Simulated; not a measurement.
# A workflow on GeH3Br (SMILES [GeH3][Br])

Aim: a series of 51 runs (B97M-V/aug-pcseg-0, UB97M-V/aug-pcseg-0, B97M-V/aug-pcseg-1, UB97M-V/aug-pcseg-1, B97M-V/aug-pcseg-2, UB97M-V/aug-pcseg-2, MP2/cc-pVDZ, CCSD/cc-pVDZ, and more) of BrGeH3 and its partners. 

The results are computed with an electronic-structure code.

## Step 1: The structure to begin with

GeH3Br: 5 atoms, total charge 0, spin state singlet. SMILES: `[GeH3][Br]`. Geometry: relaxed at PBE0-D4/def2-TZVP.

Bond lengths: Ge1–Br2 2.309 Å, Ge1–H3 1.532 Å, Ge1–H4 1.532 Å, Ge1–H5 1.532 Å. Angles: Br2–Ge1–H3 107.2°, Br2–Ge1–H4 107.2°, Br2–Ge1–H5 107.2°, H3–Ge1–H4 111.7°, H3–Ge1–H5 111.7°, H4–Ge1–H5 111.7°.

## Step 2: The energy at B97M-V/aug-pcseg-0 (run 1)

The input, molecule.yaml:

```yaml
crystal:
  periodic: [false, false, false]
  atoms:
    - {symbol: Ge, position_ang: [0.139040, 0.013690, -0.129150]}
    - {symbol: Br, position_ang: [-1.548450, -0.152490, 1.438270]}
    - {symbol: H, position_ang: [0.128210, 1.452190, -0.655100]}
    - {symbol: H, position_ang: [-0.172230, -0.995930, -1.238090]}
    - {symbol: H, position_ang: [1.453450, -0.317450, 0.584070]}
basis:
  gaussian:
    orbitals: aug-pcseg-0.json
total_charge: 0
hamiltonian:
  xc: {name: B97M-V}
output:
  orbitals: {seedname: orbitals}
```

The basis set aug-pcseg-0 is read from a file made from the Basis Set Exchange's data (not shown).

The run is started by

```bash
$ dft run molecule.yaml --threads 1 --pin off --max-ram 3480MiB --events-out events.jsonl --progress --plain --runs-dir runs
```

Standard output:

```text
Warning: RAYON_NUM_THREADS=1 ignored (pool sized by the plan → 1); use --threads N
Functional definition: B97M-V
  name "B97M-V"
  parameter cx00 = 1.000
  parameter cx01 = 1.308
  parameter cx02 = 1.901
  parameter cx10 = 0.416
  parameter cx11 = 3.070
  parameter css00 = 1.000
  parameter css02 = -1.855
  parameter css10 = -5.668
  parameter css32 = -20.497
  parameter css42 = -20.364
  parameter cos00 = 1.000
  parameter cos01 = 1.573
  parameter cos03 = -6.298
  parameter cos10 = 2.535
  parameter cos32 = -6.427
  parameter b = 6.0
  parameter c = 0.01
  gx(w, u) = cx00 + cx01*u + cx02*u^2 + (cx10 + cx11*u)*w
  gss(w, u) = css00 + css02*u^2 + css10*w + (css32*w^3 + css42*w^4)*u^2
  gos(w, u) = cos00 + cos01*u + cos03*u^3 + cos10*w + cos32*w^3*u^2
  exchange = spin_sum(e_x_unif_s*gx(b97_w, b97_u_x))
  correlation = spin_sum(e_c_pw_mod_same_spin*gss(b97_w, b97_u_same))
      + integral(e_c_pw_mod_opposite_spin*gos(b97_w_opposite, b97_u_opposite)) + vv10(b, c)
808 factors; their error is unknown
mean field evaluation 1: about -126432.8732 eV, gradient 9.4e0 eV
mean field evaluation 2: about -126433.0291 eV, gradient 7.1e0 eV
mean field evaluation 4: about -126433.1896 eV, gradient 1.9e-1 eV
mean field evaluation 8: about -126433.1405 eV, gradient 8.6e-2 eV
mean field -126433.14049066 eV, -4646.3322135711 hartree, gradient 2.3e-5 eV, S^2 0.000000; 0 other end points of the search recorded, 0 dependent functions left out
reference -126433.14059729 eV, -4646.3322174898 hartree; 35, 35 occupied and 26, 26 virtual orbitals, 808 factors
Total energy: -126433.14059729 eV, -4646.3322174898 hartree
```

Run time: 8.7 s. Hardware: 1 thread of Arm Neoverse V1, shared host; peak memory 0.15 GiB.

## Step 3: The doublet cation: the energy at UB97M-V/aug-pcseg-0 (run 2)

The input, in.yaml:

```yaml
crystal:
  periodic: [false, false, false]
  atoms:
    - symbol: Ge
      position_ang: [0.139040, 0.013690, -0.129150]
    - symbol: Br
      position_ang: [-1.548450, -0.152490, 1.438270]
    - symbol: H
      position_ang: [0.128210, 1.452190, -0.655100]
    - symbol: H
      position_ang: [-0.172230, -0.995930, -1.238090]
    - symbol: H
      position_ang: [1.453450, -0.317450, 0.584070]
basis:
  gaussian: {orbitals: aug-pcseg-0.json}
total_charge: 1
magnetization: {spin_polarized: true, initial_magnetization: 1}
hamiltonian: {xc: {name: B97M-V}}
```

The basis set aug-pcseg-0 is read from a file made from the Basis Set Exchange's data (not shown).

The run is started by

```bash
$ dft run in.yaml --threads 1 --pin off --max-ram 3480MiB --events-out events.jsonl --progress --plain --runs-dir runs
```

Standard output:

```text
Warning: RAYON_NUM_THREADS=1 ignored (pool sized by the plan → 1); use --threads N
Functional definition: B97M-V
  name "B97M-V"
  parameter cx00 = 1.000
  parameter cx01 = 1.308
  parameter cx02 = 1.901
  parameter cx10 = 0.416
  parameter cx11 = 3.070
  parameter css00 = 1.000
  parameter css02 = -1.855
  parameter css10 = -5.668
  parameter css32 = -20.497
  parameter css42 = -20.364
  parameter cos00 = 1.000
  parameter cos01 = 1.573
  parameter cos03 = -6.298
  parameter cos10 = 2.535
  parameter cos32 = -6.427
  parameter b = 6.0
  parameter c = 0.01
  gx(w, u) = cx00 + cx01*u + cx02*u^2 + (cx10 + cx11*u)*w
  gss(w, u) = css00 + css02*u^2 + css10*w + (css32*w^3 + css42*w^4)*u^2
  gos(w, u) = cos00 + cos01*u + cos03*u^3 + cos10*w + cos32*w^3*u^2
  exchange = spin_sum(e_x_unif_s*gx(b97_w, b97_u_x))
  correlation = spin_sum(e_c_pw_mod_same_spin*gss(b97_w, b97_u_same))
      + integral(e_c_pw_mod_opposite_spin*gos(b97_w_opposite, b97_u_opposite)) + vv10(b, c)
808 factors; their error is unknown
mean field evaluation 1: about -126421.9262 eV, gradient 7.2e0 eV
mean field evaluation 2: about -126422.0983 eV, gradient 4.3e0 eV
mean field evaluation 4: about -126422.3155 eV, gradient 1.5e-1 eV
mean field evaluation 8: about -126422.2658 eV, gradient 8.9e-2 eV
mean field evaluation 16: about -126422.2660 eV, gradient 1.2e-2 eV
mean field evaluation 32: about -126422.2663 eV, gradient 2.6e-5 eV
```

It took 2.1 min on 1 thread of Arm Neoverse V1, shared host.

The run was cut off at its time limit.

Runs 3 to 20 aren't shown in full; the table further down has their settings and results.

## Step 4: The H atom: a single-point energy at ULC-wPBE/cc-pVDZ (xc omega 0.15) (run 21)

The input, input.yaml:

```yaml
crystal:
  periodic: [false, false, false]
  atoms:
    - {symbol: H, position_ang: [0.000000, 0.000000, 0.000000]}
basis:
  gaussian:
    orbitals: cc-pVDZ
magnetization:
  spin_polarized: true
  initial_magnetization: 1
hamiltonian:
  xc: {name: LC-wPBE, parameters: {omega: 0.15/bohr}}
```

The run is started by

```bash
$ dft run input.yaml --threads 1 --pin off --max-ram 3480MiB --events-out events.jsonl --progress --plain --runs-dir runs
```

Standard output:

```text
Warning: RAYON_NUM_THREADS=1 ignored (pool sized by the plan → 1); use --threads N
Functional definition: LC-wPBE
  name "LC-wPBE"
  parameter omega = 0.4/bohr
  exchange = pbe_x_sr(omega) + exact_x_lr(omega)
  correlation = pbe_c
  with omega = 0.15/bohr from the input
46 factors; their error is unknown
10 factors; integrals over basis functions are off by at most 2.4e-6 eV
mean field evaluation 1: about -13.6143 eV, gradient 5.4e-1 eV
mean field evaluation 2: about -13.6179 eV, gradient 5.5e-2 eV
mean field evaluation 4: about -13.6177 eV, gradient 1.6e-4 eV
mean field evaluation 8: about -13.6177 eV, gradient 1.2e-7 eV
mean field -13.61767161 eV, -0.5004402012 hartree, gradient 1.2e-7 eV, S^2 0.750000; 0 other end points of the search recorded, 0 dependent functions left out
reference -13.61767166 eV, -0.5004402030 hartree; 1, 0 occupied and 4, 5 virtual orbitals, 46 factors
Total energy: -13.61767166 eV, -0.5004402030 hartree
```

Run time: 0.14 s. Hardware: 1 thread of Arm Neoverse V1, shared host.

Runs 22 to 50 aren't shown in full; the table further down has their settings and results.

## Step 5: Energy and forces at PBE0/def2-QZVPP (run 51)

The input, job.yaml:

```yaml
basis:
  gaussian:
    orbitals: def2-QZVPP.json
crystal:
  periodic: [false, false, false]
  atoms:
    - symbol: Ge
      position_ang: [0.139040, 0.013690, -0.129150]
    - symbol: Br
      position_ang: [-1.548450, -0.152490, 1.438270]
    - symbol: H
      position_ang: [0.128210, 1.452190, -0.655100]
    - symbol: H
      position_ang: [-0.172230, -0.995930, -1.238090]
    - symbol: H
      position_ang: [1.453450, -0.317450, 0.584070]
hamiltonian:
  xc: pbe0
output:
  forces: true
  orbitals: {seedname: orbitals}
```

The basis set def2-QZVPP is read from a file made from the Basis Set Exchange's data (not shown).

The run is started by

```bash
$ dft run job.yaml --threads 1 --pin off --max-ram 3480MiB --events-out events.jsonl --progress --plain --runs-dir runs
```

Standard output (excerpt; [...] marks lines left out):

```text
Warning: RAYON_NUM_THREADS=1 ignored (pool sized by the plan → 1); use --threads N
Functional definition: PBE0
  name "PBE0"
[...]
1297 factors; their error is unknown
[...]
mean field -126601.75995615 eV, -4652.5288646333 hartree, gradient 2.8e-5 eV, S^2 0.000000; 0 other end points of the search recorded, 0 dependent functions left out
[...]
reference -126601.75998590 eV, -4652.5288657267 hartree; 35, 35 occupied and 233, 233 virtual orbitals, 1297 factors
Total energy: -126601.75998590 eV, -4652.5288657267 hartree
Atom 0 at     0.139040     0.013690    -0.129150 Å, force     0.027491     0.002872    -0.025289 eV/Å
Atom 1 at    -1.548450    -0.152490     1.438270 Å, force    -0.005608    -0.000541     0.005189 eV/Å
Atom 2 at     0.128210     1.452190    -0.655100 Å, force     0.002739    -0.042048     0.013188 eV/Å
Atom 3 at    -0.172230    -0.995930    -1.238090 Å, force     0.011533     0.029756     0.030135 eV/Å
Atom 4 at     1.453450    -0.317450     0.584070 Å, force    -0.036154     0.009961    -0.023224 eV/Å
Dipole moment:     0.291134     0.028665    -0.270425 e Å
```

Run time: 18 s. Hardware: 1 thread of Arm Neoverse V1, shared host; peak memory 0.76 GiB.

## Step 6: All runs side by side

| run | level | task | frozen core orbitals | partner | energy (Eh) | wall time |
| --- | --- | --- | --- | --- | --- | --- |
| 1 | B97M-V/aug-pcseg-0 | energy | – | base | -4646.332217 | 8.7 s |
| 2 | UB97M-V/aug-pcseg-0 | energy | – | cation | timeout | 2.1 min |
| 3 | B97M-V/aug-pcseg-1 | energy | – | base | -4651.581664 | 12 s |
| 4 | UB97M-V/aug-pcseg-1 | energy | – | cation | timeout | 3.8 min |
| 5 | B97M-V/aug-pcseg-2 | energy | – | base | -4652.198393 | 24 s |
| 6 | UB97M-V/aug-pcseg-2 | energy | – | cation | -4651.809768 | 6.5 min |
| 7 | MP2/cc-pVDZ | gradient | 18 | base | -4649.750268 | 3.3 s |
| 8 | CCSD/cc-pVDZ | gradient | 18 | base | -4649.780997 | 6.3 s |
| 9 | CCSD(T)/cc-pVDZ | gradient | 18 | base | -4649.787320 | 11 s |
| 10 | LC-wPBE/cc-pVDZ (xc omega 0.05) | energy | – | base | -4652.189366 | 1.9 s |
| 11 | ULC-wPBE/cc-pVDZ (xc omega 0.05) | energy | – | atoms | -2573.670795 | 1.1 s |
| 12 | ULC-wPBE/cc-pVDZ (xc omega 0.05) | energy | – | atoms | -2076.567284 | 1.1 s |
| 13 | ULC-wPBE/cc-pVDZ (xc omega 0.05) | energy | – | atoms | -0.499210 | 0.16 s |
| 14 | LC-wPBE/cc-pVDZ (xc omega 0.1) | energy | – | base | -4652.196112 | 1.9 s |
| 15 | ULC-wPBE/cc-pVDZ (xc omega 0.1) | energy | – | atoms | -2573.674050 | 0.66 s |
| 16 | ULC-wPBE/cc-pVDZ (xc omega 0.1) | energy | – | atoms | -2076.569648 | 0.72 s |
| 17 | ULC-wPBE/cc-pVDZ (xc omega 0.1) | energy | – | atoms | -0.499641 | 0.14 s |
| 18 | LC-wPBE/cc-pVDZ (xc omega 0.15) | energy | – | base | -4652.207458 | 1.6 s |
| 19 | ULC-wPBE/cc-pVDZ (xc omega 0.15) | energy | – | atoms | -2573.679912 | 0.5 s |
| 20 | ULC-wPBE/cc-pVDZ (xc omega 0.15) | energy | – | atoms | -2076.573569 | 0.54 s |
| 21 | ULC-wPBE/cc-pVDZ (xc omega 0.15) | energy | – | atoms | -0.500440 | 0.14 s |
| 22 | LC-wPBE/cc-pVDZ (xc omega 0.2) | energy | – | base | -4652.222298 | 1.6 s |
| 23 | ULC-wPBE/cc-pVDZ (xc omega 0.2) | energy | – | atoms | -2573.687724 | 0.54 s |
| 24 | ULC-wPBE/cc-pVDZ (xc omega 0.2) | energy | – | atoms | -2076.578534 | 0.52 s |
| 25 | ULC-wPBE/cc-pVDZ (xc omega 0.2) | energy | – | atoms | -0.501467 | 0.14 s |
| 26 | LC-wPBE/cc-pVDZ (xc omega 0.3) | energy | – | base | -4652.259894 | 1.7 s |
| 27 | ULC-wPBE/cc-pVDZ (xc omega 0.3) | energy | – | atoms | -2573.707314 | 0.52 s |
| 28 | ULC-wPBE/cc-pVDZ (xc omega 0.3) | energy | – | atoms | -2076.590730 | 0.5 s |
| 29 | ULC-wPBE/cc-pVDZ (xc omega 0.3) | energy | – | atoms | -0.503595 | 0.14 s |
| 30 | LC-wPBE/cc-pVDZ (xc omega 0.4) | energy | – | base | -4652.304616 | 1.8 s |
| 31 | ULC-wPBE/cc-pVDZ (xc omega 0.4) | energy | – | atoms | -2573.730412 | 0.52 s |
| 32 | ULC-wPBE/cc-pVDZ (xc omega 0.4) | energy | – | atoms | -2076.605633 | 0.48 s |
| 33 | ULC-wPBE/cc-pVDZ (xc omega 0.4) | energy | – | atoms | -0.505260 | 0.12 s |
| 34 | LC-wPBE/cc-pVDZ (xc omega 0.5) | energy | – | base | -4652.352962 | 1.8 s |
| 35 | ULC-wPBE/cc-pVDZ (xc omega 0.5) | energy | – | atoms | -2573.755579 | 0.52 s |
| 36 | ULC-wPBE/cc-pVDZ (xc omega 0.5) | energy | – | atoms | -2076.623148 | 0.5 s |
| 37 | ULC-wPBE/cc-pVDZ (xc omega 0.5) | energy | – | atoms | -0.506305 | 0.12 s |
| 38 | LC-wPBE/cc-pVDZ (xc omega 0.7) | energy | – | base | -4652.453176 | 2 s |
| 39 | ULC-wPBE/cc-pVDZ (xc omega 0.7) | energy | – | atoms | -2573.808648 | 0.52 s |
| 40 | ULC-wPBE/cc-pVDZ (xc omega 0.7) | energy | – | atoms | -2076.664421 | 0.5 s |
| 41 | ULC-wPBE/cc-pVDZ (xc omega 0.7) | energy | – | atoms | -0.507039 | 0.14 s |
| 42 | LC-wPBE/cc-pVDZ (xc omega 1) | energy | – | base | -4652.602736 | 2.1 s |
| 43 | ULC-wPBE/cc-pVDZ (xc omega 1) | energy | – | atoms | -2573.889379 | 0.5 s |
| 44 | ULC-wPBE/cc-pVDZ (xc omega 1) | energy | – | atoms | -2076.732061 | 0.52 s |
| 45 | ULC-wPBE/cc-pVDZ (xc omega 1) | energy | – | atoms | -0.506733 | 0.12 s |
| 46 | PBE0/def2-SV(P) | gradient | – | base | -4651.849027 | 2.3 s |
| 47 | PBE0/def2-SVP | gradient | – | base | -4651.854127 | 2.6 s |
| 48 | PBE0/def2-TZVP | gradient | – | base | -4652.430269 | 3.6 s |
| 49 | PBE0/def2-TZVPP | gradient | – | base | -4652.430987 | 4.8 s |
| 50 | PBE0/def2-QZVP | gradient | – | base | -4652.528708 | 12 s |
| 51 | PBE0/def2-QZVPP | gradient | – | base | -4652.528866 | 18 s |

Convergence of the HOMO energy of singlet GeH3Br with the basis set, against the last point:

| basis set | from the last (eV) | wall time |
| --- | --- | --- |
| def2-SV(P) | +0.1289 | 2.3 s |
| def2-SVP | +0.1393 | 2.6 s |
| def2-TZVP | +0.0043 | 3.6 s |
| def2-TZVPP | +0.0051 | 4.8 s |
| def2-QZVP | -0.0008 | 12 s |
| def2-QZVPP | +0.0000 | 18 s |

Convergence of the total energy of singlet GeH3Br with the basis set, against the last point:

| basis set | from the last (mEh) | wall time |
| --- | --- | --- |
| def2-SV(P) | +679.839 | 2.3 s |
| def2-SVP | +674.739 | 2.6 s |
| def2-TZVP | +98.597 | 3.6 s |
| def2-TZVPP | +97.878 | 4.8 s |
| def2-QZVP | +0.158 | 12 s |
| def2-QZVPP | +0.000 | 18 s |

## Step 7: Outcome

```
                                                              quantity           value
                                 run 51, PBE0/def2-QZVPP: total energy  -4652.52887 Eh
                                run 51, PBE0/def2-QZVPP: dipole moment          1.91 D
                                  run 51, PBE0/def2-QZVPP: HOMO energy        -8.27 eV
                                  run 51, PBE0/def2-QZVPP: LUMO energy        -0.77 eV
                                run 51, PBE0/def2-QZVPP: HOMO–LUMO gap         7.50 eV
                     run 51, PBE0/def2-QZVPP: largest force on an atom      0.044 eV/Å
               electronic atomisation energy, LC-wPBE/cc-pVDZ (run 10)       12.345 eV
               electronic atomisation energy, LC-wPBE/cc-pVDZ (run 14)       12.340 eV
               electronic atomisation energy, LC-wPBE/cc-pVDZ (run 18)       12.317 eV
               electronic atomisation energy, LC-wPBE/cc-pVDZ (run 22)       12.290 eV
               electronic atomisation energy, LC-wPBE/cc-pVDZ (run 26)       12.274 eV
               electronic atomisation energy, LC-wPBE/cc-pVDZ (run 30)       12.321 eV
               electronic atomisation energy, LC-wPBE/cc-pVDZ (run 42)       12.547 eV
vertical ionisation energy (to the doublet cation), B97M-V/aug-pcseg-2       10.575 eV
```

In words: For the HOMO energy of singlet GeH3Br to stay within 0.1 eV of the last point, def2-TZVP is the first point of the series from which all later ones do (3.6 s against 18 s). For the HOMO energy of singlet GeH3Br to stay within 0.02 eV of the last point, def2-TZVP is the first point of the series from which all later ones do (3.6 s against 18 s). Over runs 7, 8, 9, 46, 47, 48, 49, 50, 51 the dipole moment (its size) runs from 1.88 D (CCSD(T)/cc-pVDZ) to 1.97 D (MP2/cc-pVDZ). Over runs 1, 3, 5, 46, 47, 48, 49, 50, 51 the HOMO–LUMO gap runs from 5.85 eV (B97M-V/aug-pcseg-0) to 7.73 eV (PBE0/def2-SV(P)). The two ends differ in method and basis. Totals of different functionals can't be ranked against each other. All runs together took 15 min, the longest 6.5 min. 2 of the 51 runs did not end normally.
